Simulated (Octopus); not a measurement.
# PBE (scalar, in the pseudopotentials, hscv_pbe potentials, box margin 3.5 angstrom, extra states 0, grid spacing 0.15 angstrom, mix field default) run of GeNH2Br (SMILES [NH2][Ge][Br]), part 2 of 2

Octopus 16.4.

## 3. The doublet cation: energy and forces at UPBE (scalar, in the pseudopotentials, hscv_pbe potentials, box margin 3.5 angstrom, extra states 0, grid spacing 0.15 angstrom, mix field default)

geometry.xyz reads:

```xyz
5

N     -0.474280     0.352940    -0.416020
Ge    -0.377780    -1.129560     0.618780
Br     1.883920    -0.831060     1.268180
H      0.286220     0.998940    -0.565320
H     -1.318080     0.608740    -0.905620
```

Run with:

```sh
OMP_NUM_THREADS=1 octopus > gs.log
```

Log:

```text
Version                : 16.4
************************** Calculation Mode **************************
Input: [CalculationMode = gs]
Input: [SpinComponents = polarized]
******************************* Space ********************************
Octopus will run in 3 dimension(s).
Octopus will treat the system as periodic in 0 dimension(s).
Input: [AllElectronType = no]
Input: [PseudopotentialSet = hscv_pbe]
Reading Coordinates from geometry.xyz
****************************** Species *******************************
** Warning:
**   Eigenstate for l =  1 is not normalized
**   (abs(1 - norm) =     0.000015)
  Species 'N'
    type             : pseudopotential
    file format      : QSO
    valence charge   : 5.0
    atomic number    :   7
    form on file     : semilocal
    orbital origin   : from file
    lmax             : 1
    llocal           : 1
    projectors per l : 1
    total projectors : 1
    application form : kleinman-bylander
    orbitals         :  4
    bound orbitals   :  4
  Species 'Ge'
    type             : pseudopotential
    file format      : QSO
    valence charge   : 14.0
    atomic number    :  32
    form on file     : semilocal
    orbital origin   : from file
    lmax             : 2
    llocal           : 0
    projectors per l : 1
    total projectors : 2
    application form : kleinman-bylander
    orbitals         :  9
    bound orbitals   :  9
** Warning:
**   Eigenstate for l =  2 is not normalized
**   (abs(1 - norm) =     0.037018)
  Species 'Br'
    type             : pseudopotential
    file format      : QSO
    valence charge   : 7.0
    atomic number    :  35
    form on file     : semilocal
    orbital origin   : from file
    lmax             : 2
    llocal           : 2
    projectors per l : 1
    total projectors : 2
    application form : kleinman-bylander
    orbitals         :  2
    bound orbitals   :  2
  Species 'H'
    type             : pseudopotential
    file format      : QSO
    valence charge   : 1.0
    atomic number    :   1
    form on file     : semilocal
    orbital origin   : from file
    lmax             : 0
    llocal           : 0
    projectors per l : 1
    total projectors : 0
    application form : local
    orbitals         :  1
    bound orbitals   :  1
***************************** Symmetries *****************************
Symmetry elements :
Symmetry group    : C1
Input: [CurvMethod = curv_affine]
Input: [DerivativesStencil = stencil_star]
Input: [SmearingFunction = semiconducting]
Input: [SymmetrizeDensity = no]
******************************* States *******************************
Total electronic charge  =       27.000
Number of states         =       14
States block-size        =        4
************************** Parallelization ***************************
Info: Octopus will run in *serial*
******************************** Grid ********************************
Simulation Box:
  Type = minimum
  Radius  [A] =   3.500
Main mesh:
  Spacing [A] = ( 0.150, 0.150, 0.150)    volume/point [A^3] =      0.00337
  # inner mesh =     115403
  # total mesh =     160906
  Grid Cutoff [eV] =  1671.245006    Grid Cutoff [Ry] =   122.834253
Input: [StatesPack = yes]
Input: [StatesOrthogonalization = cholesky_serial]
Info: the XCFunctional has been selected to match the pseudopotentials
      used in the calculation.
**************************** Theory Level ****************************
Input: [TheoryLevel = kohn_sham]
Exchange-correlation:
  Exchange
    Perdew, Burke & Ernzerhof (GGA)
  Correlation
    Perdew, Burke & Ernzerhof (GGA)
****************************** Hartree *******************************
Input: [DressedOrbitals = no]
The chosen Poisson solver is 'interpolating scaling functions'
Input: [FilterPotentials = filter_TS]
Info: Pseudopotential for N
  Radii for localized parts:
    local part     =  1.4 A
    non-local part =  0.8 A
    orbitals       =  4.2 A
Info: Pseudopotential for Ge
  Radii for localized parts:
    local part     =  1.5 A
    non-local part =  1.4 A
    orbitals       =  5.9 A
Info: Pseudopotential for Br
  Radii for localized parts:
    local part     =  1.3 A
    non-local part =  1.1 A
    orbitals       =  4.5 A
Info: Pseudopotential for H
  Radii for localized parts:
    local part     =  1.0 A
    non-local part =  0.0 A
    orbitals       =  4.6 A
Input: [RelativisticCorrection = non_relativistic]
Input: [DFTULevel = dft_u_none]
Input: [MagneticConstrain = 0]
****************** Approximate memory requirements *******************
Mesh
  global  :       1.2 MiB
  local   :       4.9 MiB
  total   :       6.1 MiB
States
  real    :      34.4 MiB (par_kpoints + par_states + par_domains)
  complex :      68.7 MiB (par_kpoints + par_states + par_domains)
Info: Generating external potential
      done.
Input: [InteractionTiming = timing_exact]
Info: Octopus initialization completed.
Info: Starting calculation mode.
Info: Allocating ground state wave-functions
      Block       1 contains       4 states:       1 -       4
      Block       2 contains       4 states:       5 -       8
      Block       3 contains       4 states:       9 -      12
      Block       4 contains       2 states:      13 -      14
Info: Ground-state allocation done.
**************************** Eigensolver *****************************
Input: [Eigensolver = cg]
Input: [Preconditioner = pre_filter]
Input: [PreconditionerFilterFactor = 0.5000]
Input: [SubspaceDiagonalization = standard]
Input: [MixField = potential] (what to mix during SCF cycles)
Input: [MixingScheme = broyden]
Info: Mixing uses    4 steps and restarts after   20 steps.
Input: [LCAOStart = lcao_states]
Input: [LCAOScaleFactor = 1.000]
Input: [LCAOMaximumOrbitalRadius = 10.58 A]
Info: Double-precision storage for     8 extra orbitals will be allocated.
Input: [GuessMagnetDensity = ferromagnetic]
Info: Unnormalized total charge =     27.691518
Info: Renormalized total charge =     27.000000
Total Magnetic Moment:
 mz =   7.747716
Local Magnetic Moments (sphere radius [A] =   0.504):
 Ion                    mz
   1         N       0.917483
   2        Ge       0.022281
   3        Br       0.006339
   4         H       0.365130
   5         H       0.370638
Info: Setting up Hamiltonian.
Info: Performing initial LCAO calculation with     17 orbitals.
Info: Getting Hamiltonian matrix elements.
Eigenvalues [eV]
 #st  Spin   Eigenvalue      Occupation
   1   up   -42.457255       1.000000
   1   dn   -42.222783       1.000000
   2   up   -41.981716       1.000000
   2   dn   -41.775982       1.000000
   3   up   -41.274517       1.000000
   3   dn   -41.024235       1.000000
   4   up   -41.169321       1.000000
   4   dn   -40.958350       1.000000
   5   up   -41.036530       1.000000
   5   dn   -40.838476       1.000000
   6   up   -34.348728       1.000000
   6   dn   -31.450691       1.000000
   7   up   -31.937030       1.000000
   7   dn   -29.246332       1.000000
   8   up   -24.897902       1.000000
   8   dn   -21.254082       1.000000
   9   up   -24.760562       1.000000
   9   dn   -19.322885       1.000000
  10   up   -20.185039       1.000000
  10   dn   -15.912946       1.000000
  11   up   -18.517991       1.000000
  11   dn   -15.416497       1.000000
  12   up   -11.589268       1.000000
  12   dn   -10.036485       1.000000
  13   up   -10.945791       1.000000
  13   dn    -9.292104       1.000000
  14   up    -8.118667       1.000000
  14   dn    -5.435071       0.000000
Info: Ground-state restart information will be written to 'restart/gs'.
Info: SCF using real wavefunctions.
Info: Starting SCF iteration.
*********************** SCF CYCLE ITER #    1 ************************
 etot  = -3.25768628E+03 abs_ev   =  4.56E+01 rel_ev   =  5.71E-02
 ediff =        1.20E+02 abs_dens =  1.03E+01 rel_dens =  3.80E-01
Converged eigenvectors: 0
#  State  Spin  Eigenvalue [eV]  Occupation    Error
      1    up      -42.631368    1.000000   ( 6.3E-02)
      1    dn      -42.397280    1.000000   ( 7.1E-02)
      2    up      -42.276475    1.000000   ( 5.0E-02)
      2    dn      -42.072967    1.000000   ( 6.3E-02)
      3    up      -41.565380    1.000000   ( 5.4E-02)
      4    up      -41.475404    1.000000   ( 3.7E-02)
      5    up      -41.349781    1.000000   ( 3.4E-02)
      3    dn      -41.317393    1.000000   ( 5.6E-02)
  [output of 10 eigenvalues skipped: maximum error = 1.3E-01]
     11    up      -20.586905    1.000000   ( 1.2E-01)
      9    dn      -20.208436    1.000000   ( 1.1E-01)
     10    dn      -18.630193    1.000000   ( 1.7E-01)
     12    up      -17.265925    1.000000   ( 2.7E-01)
     11    dn      -16.555516    1.000000   ( 2.6E-01)
     13    up      -16.416830    1.000000   ( 1.4E-01)
     12    dn      -16.006437    1.000000   ( 2.5E-01)
     14    up      -15.976981    1.000000   ( 3.6E-01)
     13    dn      -15.047426    1.000000   ( 3.0E-01)
     14    dn      -14.896541    0.000000   ( 1.4E-01)
                                                                     ^
Total Magnetic Moment:
 mz =   1.000000
Local Magnetic Moments (sphere radius [A] =   0.504):
 Ion                    mz
   1         N       0.175676
   2        Ge       0.015176
   3        Br      -0.001311
   4         H       0.035523
   5         H       0.023419
*********************** SCF CYCLE ITER #    2 ************************
 etot  = -3.05311354E+03 abs_ev   =  7.61E+01 rel_ev   =  1.05E-01
 ediff =        7.52E+00 abs_dens =  4.51E+00 rel_dens =  1.67E-01
Converged eigenvectors: 0
#  State  Spin  Eigenvalue [eV]  Occupation    Error
      1    up      -38.839826    1.000000   ( 1.6E-02)
      1    dn      -38.750342    1.000000   ( 1.2E-02)
      2    up      -38.482133    1.000000   ( 7.1E-03)
      2    dn      -38.417663    1.000000   ( 9.0E-03)
      3    up      -37.722567    1.000000   ( 1.3E-02)
      4    up      -37.699502    1.000000   ( 7.2E-03)
      3    dn      -37.654092    1.000000   ( 7.6E-03)
      5    up      -37.627327    1.000000   ( 7.6E-03)
  [output of 10 eigenvalues skipped: maximum error = 1.4E-01]
      9    up      -17.703958    1.000000   ( 2.1E-01)
     11    dn      -17.640169    1.000000   ( 1.9E-01)
     10    up      -17.402491    1.000000   ( 2.0E-01)
     12    dn      -17.350753    1.000000   ( 4.1E-02)
     11    up      -17.122216    1.000000   ( 3.4E-02)
     12    up      -16.570204    1.000000   ( 2.5E-01)
     13    up      -14.016289    1.000000   ( 8.4E-02)
     13    dn      -13.869001    1.000000   ( 4.0E-02)
     14    dn      -13.803126    1.000000   ( 2.0E-02)
     14    up      -12.226719    0.000000   ( 1.0E-01)
                                                                 ^
Total Magnetic Moment:
 mz =  -1.000000
Local Magnetic Moments (sphere radius [A] =   0.504):
 Ion                    mz
   1         N      -0.252613
   2        Ge      -0.007585
   3        Br      -0.000482
   4         H      -0.011720
   5         H      -0.016254
[eigenvalue tables of the cycles between left out]
*********************** SCF CYCLE ITER #    3 ************************
 etot  = -3.03739429E+03 abs_ev   =  1.32E+01 rel_ev   =  1.87E-02
 ediff =        5.78E-01 abs_dens =  6.37E-01 rel_dens =  2.36E-02
*********************** SCF CYCLE ITER #    4 ************************
 etot  = -3.06626101E+03 abs_ev   =  2.84E+01 rel_ev   =  4.18E-02
 ediff =        1.06E+00 abs_dens =  3.50E+00 rel_dens =  1.30E-01
*********************** SCF CYCLE ITER #    5 ************************
 etot  = -3.03989422E+03 abs_ev   =  1.90E+01 rel_ev   =  2.87E-02
 ediff =        9.69E-01 abs_dens =  5.48E-01 rel_dens =  2.03E-02
*********************** SCF CYCLE ITER #    6 ************************
 etot  = -3.00820139E+03 abs_ev   =  6.01E+00 rel_ev   =  9.18E-03
 ediff =        1.16E+00 abs_dens =  7.21E-01 rel_dens =  2.67E-02
*********************** SCF CYCLE ITER #    7 ************************
 etot  = -2.93870088E+03 abs_ev   =  3.45E+00 rel_ev   =  5.30E-03
 ediff =        2.55E+00 abs_dens =  2.92E+00 rel_dens =  1.08E-01
*********************** SCF CYCLE ITER #    8 ************************
 etot  = -2.96035503E+03 abs_ev   =  2.49E+00 rel_ev   =  3.81E-03
 ediff =        7.96E-01 abs_dens =  1.98E+00 rel_dens =  7.34E-02
*********************** SCF CYCLE ITER #    9 ************************
 etot  = -2.97096711E+03 abs_ev   =  3.32E+00 rel_ev   =  5.05E-03
 ediff =        3.90E-01 abs_dens =  2.36E-01 rel_dens =  8.72E-03
*********************** SCF CYCLE ITER #   10 ************************
 etot  = -2.99750774E+03 abs_ev   =  6.31E+00 rel_ev   =  9.50E-03
 ediff =        9.75E-01 abs_dens =  6.29E-01 rel_dens =  2.33E-02
*********************** SCF CYCLE ITER #   11 ************************
 etot  = -2.98232228E+03 abs_ev   =  9.77E-01 rel_ev   =  1.47E-03
 ediff =        5.58E-01 abs_dens =  5.50E-01 rel_dens =  2.04E-02
*********************** SCF CYCLE ITER #   12 ************************
 etot  = -2.97289256E+03 abs_ev   =  4.58E-01 rel_ev   =  6.91E-04
 ediff =        3.47E-01 abs_dens =  3.43E-01 rel_dens =  1.27E-02
[... 13 further cycles ...]
*********************** SCF CYCLE ITER #   26 ************************
 etot  = -2.97975714E+03 abs_ev   =  1.43E-03 rel_ev   =  2.15E-06
 ediff =        2.88E-04 abs_dens =  2.17E-03 rel_dens =  8.02E-05
*********************** SCF CYCLE ITER #   27 ************************
 etot  = -2.97973753E+03 abs_ev   =  1.53E-03 rel_ev   =  2.31E-06
 ediff =        7.20E-04 abs_dens =  3.31E-03 rel_dens =  1.22E-04
*********************** SCF CYCLE ITER #   28 ************************
 etot  = -2.97975182E+03 abs_ev   =  5.72E-03 rel_ev   =  8.61E-06
 ediff =        5.25E-04 abs_dens =  1.33E-03 rel_dens =  4.93E-05
*********************** SCF CYCLE ITER #   29 ************************
 etot  = -2.97975859E+03 abs_ev   =  2.68E-03 rel_ev   =  4.03E-06
 ediff =        2.49E-04 abs_dens =  6.41E-04 rel_dens =  2.37E-05
*********************** SCF CYCLE ITER #   30 ************************
 etot  = -2.97975091E+03 abs_ev   =  5.75E-04 rel_ev   =  8.66E-07
 ediff =        2.82E-04 abs_dens =  1.52E-03 rel_dens =  5.62E-05
*********************** SCF CYCLE ITER #   31 ************************
 etot  = -2.97974397E+03 abs_ev   =  5.05E-04 rel_ev   =  7.60E-07
 ediff =        2.55E-04 abs_dens =  8.83E-04 rel_dens =  3.27E-05
*********************** SCF CYCLE ITER #   32 ************************
 etot  = -2.97974520E+03 abs_ev   =  1.48E-04 rel_ev   =  2.23E-07
 ediff =        4.52E-05 abs_dens =  8.04E-04 rel_dens =  2.98E-05
*********************** SCF CYCLE ITER #   33 ************************
 etot  = -2.97974589E+03 abs_ev   =  5.71E-05 rel_ev   =  8.59E-08
 ediff =        2.52E-05 abs_dens =  9.32E-05 rel_dens =  3.45E-06
*********************** SCF CYCLE ITER #   34 ************************
 etot  = -2.97974744E+03 abs_ev   =  2.72E-04 rel_ev   =  4.10E-07
 ediff =        5.72E-05 abs_dens =  1.53E-04 rel_dens =  5.65E-06
*********************** SCF CYCLE ITER #   35 ************************
 etot  = -2.97974770E+03 abs_ev   =  2.42E-04 rel_ev   =  3.64E-07
 ediff =        9.50E-06 abs_dens =  5.61E-05 rel_dens =  2.08E-06
*********************** SCF CYCLE ITER #   36 ************************
 etot  = -2.97974761E+03 abs_ev   =  1.32E-05 rel_ev   =  1.98E-08
 ediff =        3.14E-06 abs_dens =  8.00E-06 rel_dens =  2.96E-07
Converged eigenvectors: 5
#  State  Spin  Eigenvalue [eV]  Occupation    Error
      1    dn      -36.721762    1.000000   ( 9.1E-08)
      1    up      -36.651518    1.000000   ( 7.2E-08)
      2    dn      -36.394767    1.000000   ( 1.2E-07)
      2    up      -36.340504    1.000000   ( 9.4E-08)
      3    dn      -35.643952    1.000000   ( 1.1E-07)
      4    dn      -35.626875    1.000000   ( 6.8E-08)
      3    up      -35.592766    1.000000   ( 7.7E-08)
      4    up      -35.556739    1.000000   ( 7.6E-08)
  [output of 10 eigenvalues skipped: maximum error = 3.7E-07]
     10    dn      -15.611564    1.000000   ( 3.1E-07)
     10    up      -15.143522    1.000000   ( 1.4E-07)
     11    dn      -13.621399    1.000000   ( 4.0E-07)
     12    dn      -13.586037    1.000000   ( 4.0E-07)
     11    up      -13.473990    1.000000   ( 3.0E-07)
     13    dn      -13.287836    1.000000   ( 4.3E-07)
     12    up      -13.192357    1.000000   ( 7.8E-08)
     14    dn      -12.653472    1.000000   ( 3.2E-07)
     13    up      -12.555834    1.000000   ( 1.2E-07)
     14    up      -12.324413    0.000000   ( 1.4E-07)
                                                                    ^
Total Magnetic Moment:
 mz =  -1.000000
Local Magnetic Moments (sphere radius [A] =   0.504):
 Ion                    mz
   1         N      -0.039113
   2        Ge      -0.004784
   3        Br      -0.022790
   4         H      -0.007564
   5         H      -0.000656
*********************** SCF CYCLE ITER #   37 ************************
 etot  = -2.97974761E+03 abs_ev   =  4.55E-05 rel_ev   =  6.85E-08
 ediff =        2.56E-07 abs_dens =  2.12E-05 rel_dens =  7.85E-07
Converged eigenvectors: 5
#  State  Spin  Eigenvalue [eV]  Occupation    Error
      1    dn      -36.721761    1.000000   ( 8.8E-08)
      1    up      -36.651516    1.000000   ( 7.7E-08)
      2    dn      -36.394767    1.000000   ( 1.0E-07)
      2    up      -36.340504    1.000000   ( 8.4E-08)
      3    dn      -35.643952    1.000000   ( 1.0E-07)
      4    dn      -35.626875    1.000000   ( 6.7E-08)
      3    up      -35.592765    1.000000   ( 7.4E-08)
      4    up      -35.556738    1.000000   ( 6.5E-08)
  [output of 10 eigenvalues skipped: maximum error = 2.3E-07]
     10    dn      -15.611566    1.000000   ( 2.8E-07)
     10    up      -15.143524    1.000000   ( 1.5E-07)
     11    dn      -13.621400    1.000000   ( 2.5E-07)
     12    dn      -13.586042    1.000000   ( 2.3E-07)
     11    up      -13.473995    1.000000   ( 3.2E-07)
     13    dn      -13.287838    1.000000   ( 5.5E-07)
     12    up      -13.192358    1.000000   ( 1.4E-07)
     14    dn      -12.653473    1.000000   ( 2.3E-07)
     13    up      -12.555844    1.000000   ( 3.7E-07)
     14    up      -12.324413    0.000000   ( 1.2E-07)
                                                                    ^
Total Magnetic Moment:
 mz =  -1.000000
Local Magnetic Moments (sphere radius [A] =   0.504):
 Ion                    mz
   1         N      -0.039112
   2        Ge      -0.004784
   3        Br      -0.022790
   4         H      -0.007564
   5         H      -0.000657
Info: SCF converged in   37 iterations
** Warning:
**   Some of the states are not fully converged!
Info: Number of matrix-vector products:      16587
Octopus emitted 3 warnings.
```

Wall time 3 min (1 thread of Intel Xeon Platinum 8259CL at 2.50GHz (Skylake/Cascade Lake), shared host); peak memory 0.17 GiB.

## 4. Results

What follows sums up all 2 parts.

Level: PBE (scalar, in the pseudopotentials, hscv_pbe potentials, box margin 3.5 angstrom, extra states 0, grid spacing 0.15 angstrom, mix field default).

| quantity | value |
| --- | --- |
| run 1, PBE: total energy | -109.84353 Eh |
| run 1, PBE: dipole moment | 2.84 D |
| run 1, PBE: HOMO energy | -6.18 eV |
| doublet cation: total energy | -109.50371 Eh |
| doublet cation: HOMO energy (highest over α and β) | -12.56 eV |
| vertical ionisation energy (to the doublet cation) | 9.247 eV |

What this shows: The vertical ionisation energy comes to 9.25 eV (892 kJ/mol). −ε(HOMO) before ionisation, 6.18 eV, is 3.07 eV below this ionisation energy.
